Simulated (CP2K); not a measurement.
# How the settings of CP2K move a run on BiB₂P

Simulated with CP2K 2026.2. This is a test of settings. The cell was built from a prototype and was relaxed with r2SCAN in plane waves (unnamed code). It may be hypothetical. All runs are without spin polarisation.

It is tetragonal, P-4m2 (No. 115); a = 3.501 Å, c = 5.085 Å in the conventional setting, 15.58 Å³ an atom. P has 4 B at 2.04 Å; B has 2 P at 2.04 Å and 2 Bi at 2.31 Å; Bi has 4 B at 2.31 Å and 4 Bi at 3.50 Å.

The base run uses PBE in the SZV-MOLOPT-SR basis.

```
&GLOBAL
 PROJECT run
 RUN_TYPE ENERGY_FORCE
 PRINT_LEVEL LOW
&END GLOBAL
&FORCE_EVAL
 METHOD QS
 STRESS_TENSOR ANALYTICAL
 &DFT
  BASIS_SET_FILE_NAME BASIS_MOLOPT
  POTENTIAL_FILE_NAME GTH_POTENTIALS
  &QS
   EXTRAPOLATION USE_GUESS
  &END QS
  &MGRID
   CUTOFF 350
   REL_CUTOFF 50
  &END MGRID
  &XC
   &XC_FUNCTIONAL PBE
   &END XC_FUNCTIONAL
  &END XC
  &KPOINTS
   SCHEME MONKHORST-PACK 5 5 5
   SYMMETRY F
   FULL_GRID F
  &END KPOINTS
  &SCF
   ADDED_MOS 10
   EPS_SCF 1e-6
   MAX_SCF 80
   &DIAGONALIZATION
   &END DIAGONALIZATION
   &MIXING
    METHOD BROYDEN_MIXING
    ALPHA 0.3
   &END MIXING
   &SMEAR
    METHOD FERMI_DIRAC
    ELECTRONIC_TEMPERATURE [K] 232
   &END SMEAR
   &PRINT
    &ITERATION_INFO
    &END ITERATION_INFO
   &END PRINT
  &END SCF
  &PRINT
   &BAND_STRUCTURE
    FILE_NAME bands.bs
    ADDED_MOS 6
    &KPOINT_SET
     UNITS B_VECTOR
     SPECIAL_POINT 0.00000000 0.00000000 0.00000000
     NPOINTS 0
    &END KPOINT_SET
    &KPOINT_SET
     UNITS B_VECTOR
     SPECIAL_POINT 0.00000000 0.50000000 0.00000000
     NPOINTS 0
    &END KPOINT_SET
    &KPOINT_SET
     UNITS B_VECTOR
     SPECIAL_POINT 0.50000000 0.50000000 0.00000000
     NPOINTS 0
    &END KPOINT_SET
    &KPOINT_SET
     UNITS B_VECTOR
     SPECIAL_POINT 0.00000000 0.00000000 0.50000000
     NPOINTS 0
    &END KPOINT_SET
    &KPOINT_SET
     UNITS B_VECTOR
     SPECIAL_POINT 0.00000000 0.50000000 0.50000000
     NPOINTS 0
    &END KPOINT_SET
    &KPOINT_SET
     UNITS B_VECTOR
     SPECIAL_POINT 0.50000000 0.50000000 0.50000000
     NPOINTS 0
    &END KPOINT_SET
   &END BAND_STRUCTURE
  &END PRINT
 &END DFT
 &SUBSYS
  &CELL
   A 3.50085106 0.00000000 0.00000000
   B 0.00000000 3.50085106 0.00000000
   C 0.00000000 0.00000000 5.08496398
  &END CELL
  &COORD
   SCALED
   P -0.00000000 0.00000000 0.00000000
   B 0.00000000 0.50000000 0.79535229
   Bi 0.50000000 0.50000000 0.50000000
   B 0.50000000 0.00000000 0.20464771
  &END COORD
  &KIND P
   BASIS_SET SZV-MOLOPT-SR-GTH
   POTENTIAL GTH-PBE
  &END KIND
  &KIND B
   BASIS_SET SZV-MOLOPT-SR-GTH
   POTENTIAL GTH-PBE
  &END KIND
  &KIND Bi
   BASIS_SET SZV-MOLOPT-SR-GTH
   POTENTIAL GTH-PBE
  &END KIND
 &END SUBSYS
 &PRINT
  &STRESS_TENSOR
  &END STRESS_TENSOR
  &FORCES
  &END FORCES
 &END PRINT
&END FORCE_EVAL
```

Command: `cp2k.psmp -i run.inp`. It took 3.3 s on 2 threads of Arm Neoverse V2 (shared host), peak memory 0.2 GiB.

It converged with a gap of 1.62 eV and a pressure of 8.80 GPa (positive in compression). Pressures on CP2K's grid carry noise of some tenths of a GPa.

Each further run moved one setting: XC_FUNCTIONAL (functional, with the PBE potentials kept); ELECTRONIC_TEMPERATURE (smearing temperature in K); ALPHA (mixing weight); EPS_SCF (SCF threshold). Changes are from the base run, which isn't itself converged in every setting; energies of another Hamiltonian, functional, basis or charge aren't compared, and those at a high electronic temperature are mostly its entropy term. CP2K's gap is over the listed points.

```
                      setting  how it ended  gap change (eV)  energy change (meV/atom)  pressure change (GPa)  time (s)
           XC_FUNCTIONAL = BP     converged             0.04                         –                   1.11       3.2
  ELECTRONIC_TEMPERATURE = 50     converged             0.00                       0.0                   0.00       3.3
                  ALPHA = 0.6     converged             0.00                       0.0                   0.00       2.7
               EPS_SCF = 1e-4     converged             0.00                       0.0                   0.00       2.2
         XC_FUNCTIONAL = PADE     converged            -0.06                         –                  -1.53       3.1
ALPHA = 1.5 (poor on purpose)     converged             0.00                       0.0                   0.00       3.1
```

ELECTRONIC_TEMPERATURE = 50 changes nothing that matters here. ALPHA = 0.6 changes nothing that matters here. EPS_SCF = 1e-4 changes nothing that matters here. ALPHA = 1.5 changes nothing that matters here.

Spin-orbit coupling is left out; in compounds of Pb, Bi, Tl or Hg it can lower a gap by up to about 1 eV, split its edges or invert the bands.
